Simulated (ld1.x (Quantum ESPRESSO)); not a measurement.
**Pseudopotential generation for ytterbium: TM, PBEsol**

Do these settings give a usable potential? It is generated, then checked for transferability, scattering, ghosts and hardness.

Program: ld1.x (Quantum ESPRESSO) 7.5. Reference atom: PBEsol, scalar-relativistic, spherical and spin-unpolarised. All values are calculated.

## 1. Starting point

The settings as typed:

| Item | Value |
| --- | --- |
| element | ytterbium (Yb, Z = 70) |
| type | norm-conserving Troullier–Martins (Kleinman–Bylander form) |
| frozen core | [Xe] |
| valence charge | 16 |
| reference configuration | 4f14 5d0 6s1.5 6p0 (charge +0.5) |
| partial waves | 6s (bound): rc 3.40 bohr; 6p (bound, empty): rc 3.00 bohr; 4f (bound): rc 0.85 bohr; 5d (bound, empty): rc 2.65 bohr |
| local potential | the d channel |
| core correction | not asked for |

The nodes and maxima of the atom's own shells, from an earlier all-electron run, set the scale for the radii.

All-electron outer shells of the reference configuration (PBEsol, scalar-relativistic, ld1.x):

```csv
shell,level (eV),outermost node (bohr),outermost maximum (bohr)
5s,-58.22,0.58,1.07
5p,-30.71,0.62,1.24
6s,-6.52,1.46,3.16
4f,-6.27,–,0.49
5d,-3.42,0.70,2.02
6p,-3.20,1.80,4.27
```

## 2. The generation run

The input, Yb.in:

```
 &input
   title='Yb', zed=70., rel=1, dft='PBESOL', iswitch=3,
   config='[Xe] 4f14 5d0 6s1.5 6p0',
   nld=4, rlderiv=3.70, eminld=-2.0, emaxld=5.0, deld=0.02
 /
 &inputp
   pseudotype=2, tm=.true., lloc=2,
   nlcc=.false.,
   file_pseudopw='Yb.UPF', file_wfcaegen='ae.wfc', file_wfcncgen='nc.wfc', file_beta='beta', file_chi='chi'
 /
4
6S  1  0   1.50   0.00  3.40  3.40  0.0
6P  2  1   0.00   0.00  3.00  3.00  0.0
4F  4  3  14.00   0.00  0.85  0.85  0.0
5D  3  2   0.00   0.00  2.65  2.65  0.0
 &test
   configts(1)='4f14 5d0 6s1.5 6p0'
 /
```

Run with:

```console
ld1.x < Yb.in > Yb.out
```

The output, Yb.out (without the banner and most projector matrices):

```text
     Program LD1 v.7.5
     --------------------------- All-electron run ----------------------------

     Yb
     scalar relativistic calculation

     atomic number is 70.00
     dft =PBESOL   lsd =0 sic =0 latt =0  beta=0.20 tr2=1.0E-14
     Exchange-correlation= PBESOL
                           (   1   4  10   8   0   0   0)
     mesh =1269 r(mesh) =  99.63413 a.u. xmin = -7.00 dx = 0.01250
     1 Ry =  13.60569312 eV, c = 137.03599908

     n l     nl                  e(Ry)          e(Ha)          e(eV)
     1 0     1S 1( 2.00)     -4499.9785     -2249.9893    -61225.3271
     2 0     2S 1( 2.00)      -762.6236      -381.3118    -10376.0230
     2 1     2P 1( 6.00)      -672.1909      -336.0954     -9145.6229
     3 0     3S 1( 2.00)      -172.0585       -86.0292     -2340.9750
     3 1     3P 1( 6.00)      -144.8040       -72.4020     -1970.1591
     4 0     4S 1( 2.00)       -34.0168       -17.0084      -462.8221
     4 1     4P 1( 6.00)       -25.0712       -12.5356      -341.1111
     3 2     3D 1(10.00)      -111.6230       -55.8115     -1518.7081
     5 0     5S 1( 2.00)        -4.2792        -2.1396       -58.2208
     5 1     5P 1( 6.00)        -2.2568        -1.1284       -30.7054
     4 2     4D 1(10.00)       -13.3036        -6.6518      -181.0052
     4 3     4F 1(14.00)        -0.4609        -0.2304        -6.2708
     5 2     5D 1( 0.00)        -0.2510        -0.1255        -3.4153
     6 0     6S 1( 1.50)        -0.4794        -0.2397        -6.5219
     6 1     6P 1( 0.00)        -0.2349        -0.1175        -3.1963

     final scf error:  7.5E-15 reached in  35 iterations

     Etot =  -28110.684551 Ry,  -14055.342275 Ha, -382465.347472 eV

     Ekin =   30636.054977 Ry,   15318.027488 Ha,  416824.762514 eV
     Encl =  -69195.142565 Ry,  -34597.571282 Ha, -941447.875338 eV
     Eh   =   11025.062310 Ry,    5512.531155 Ha,  150003.614446 eV
     Exc  =    -576.659272 Ry,    -288.329636 Ha,   -7845.849095 eV

     normalization and overlap integrals

     s(1S/1S) =  1.000000  <r> =   0.0197  <r2> =    0.0005  r(max) =   0.0123
     s(2S/2S) =  1.000000  <r> =   0.0833  <r2> =    0.0082  r(max) =   0.0708
     s(2P/2P) =  1.000000  <r> =   0.0742  <r2> =    0.0067  r(max) =   0.0572
     s(3S/3S) =  1.000000  <r> =   0.2168  <r2> =    0.0537  r(max) =   0.1997
     s(3P/3P) =  1.000000  <r> =   0.2163  <r2> =    0.0542  r(max) =   0.1972
     s(4S/4S) =  1.000000  <r> =   0.4880  <r2> =    0.2689  r(max) =   0.4557
     s(4P/4P) =  1.000000  <r> =   0.5184  <r2> =    0.3059  r(max) =   0.4790
     s(3D/3D) =  1.000000  <r> =   0.1961  <r2> =    0.0451  r(max) =   0.1595
     s(5S/5S) =  1.000000  <r> =   1.2080  <r2> =    1.6461  r(max) =   1.0661
     s(5P/5P) =  1.000000  <r> =   1.4493  <r2> =    2.4007  r(max) =   1.2386
     s(4D/4D) =  1.000000  <r> =   0.5602  <r2> =    0.3646  r(max) =   0.4912
     s(4F/4F) =  1.000000  <r> =   0.7887  <r2> =    0.8730  r(max) =   0.4851
     s(5D/5D) =  1.000000  <r> =   3.1226  <r2> =   12.2631  r(max) =   2.0168
     s(6S/6S) =  1.000000  <r> =   3.7029  <r2> =   15.5432  r(max) =   3.1629
     s(6P/6P) =  1.000000  <r> =   5.0710  <r2> =   29.3023  r(max) =   4.2695

     ------------------------ End of All-electron run ------------------------

     --------------------- Generating NC pseudopotential ---------------------

      Generating local pot.: lloc=2, matching radius rcloc =   2.6500

      Wfc   6S  rcut= 3.409  Using Troullier-Martins method

      Wfc   6P  rcut= 3.009  Using Troullier-Martins method

      Wfc   4F  rcut= 0.841  Using Troullier-Martins method

     ------------------- End of pseudopotential generation -------------------

     [... the all-electron block is printed once more ...]


     Computing logarithmic derivative in   3.69793
     Message from routine run_pseudo:
     Warning: convergence not achieved
     Computing logarithmic derivative in   3.69793
     Computing the partial wave expansion
     R is outside the sphere for l=    0 j= 0.00
     R is outside the sphere for l=    1 j= 0.00
       no projector for channel:   2
     R is outside the sphere for l=    3 j= 0.00

     ---------------------- Testing the pseudopotential ----------------------

     Yb
     scalar relativistic calculation

     atomic number is 70.00   valence charge is 16.00
     dft =PBESOL   lsd =0 sic =0 latt =0  beta=0.20 tr2=1.0E-14
     mesh =1269 r(mesh) =  99.63413 xmin = -7.00 dx = 0.01250

     n l     nl             e AE (Ry)        e PS (Ry)    De AE-PS (Ry)
     4 3     4F   1(14.00)       -0.46090       -0.46072       -0.00018
     3 2     5D   1( 0.00)       -0.25102       -0.25102       -0.00000
     1 0     6S   1( 1.50)       -0.47935       -0.47935        0.00000
     2 1     6P   1( 0.00)       -0.23492       -0.23492       -0.00000

     eps = 6.8E-11  iter =201

     Etot =  -28110.684551 Ry,  -14055.342275 Ha, -382465.347472 eV
     Etotps =  -244.747511 Ry,    -122.373755 Ha,   -3329.959523 eV

     Ekin =     629.802771 Ry,     314.901385 Ha,    8568.903227 eV
     Encl =    -555.496060 Ry,    -277.748030 Ha,   -7557.908921 eV
     Ehrt =     247.145369 Ry,     123.572684 Ha,    3362.584043 eV
     Ecxc =     -31.009468 Ry,     -15.504734 Ha,    -421.905302 eV
     Epseu=    -535.190123 Ry,    -267.595061 Ha,   -7281.632570 eV

     ---------------------- End of pseudopotential test ----------------------
```

It took 5.6 s on 1 thread of Neoverse-V1, shared host. (Generation and the later configuration tests together.)

Partial waves on a coarse radial grid (AE all-electron, PS pseudo):

```
r (bohr)    6p AE   6p PS
   0.170  -0.0751  0.0046
   0.340   0.0955  0.0175
   0.510   0.0770  0.0366
   0.680  -0.0526  0.0588
   0.850  -0.1561  0.0807
   1.020  -0.2018  0.0997
   1.190  -0.1982  0.1146
   1.360  -0.1615  0.1260
   1.530  -0.1054  0.1355
   1.700  -0.0399  0.1455
   1.870   0.0285  0.1585
   2.040   0.0955  0.1769
   2.210   0.1587  0.2023
   2.380   0.2169  0.2354
   2.550   0.2694  0.2747
   2.720   0.3160  0.3168
   2.890   0.3568  0.3568
   3.060   0.3918  0.3918
   3.230   0.4213  0.4213
   3.400   0.4455  0.4455
   3.570   0.4646  0.4646
   3.740   0.4790  0.4790
   3.910   0.4890  0.4890
   4.080   0.4948  0.4948
   4.250   0.4970  0.4970
   4.420   0.4959  0.4959
```

[end of part 1 of 2]
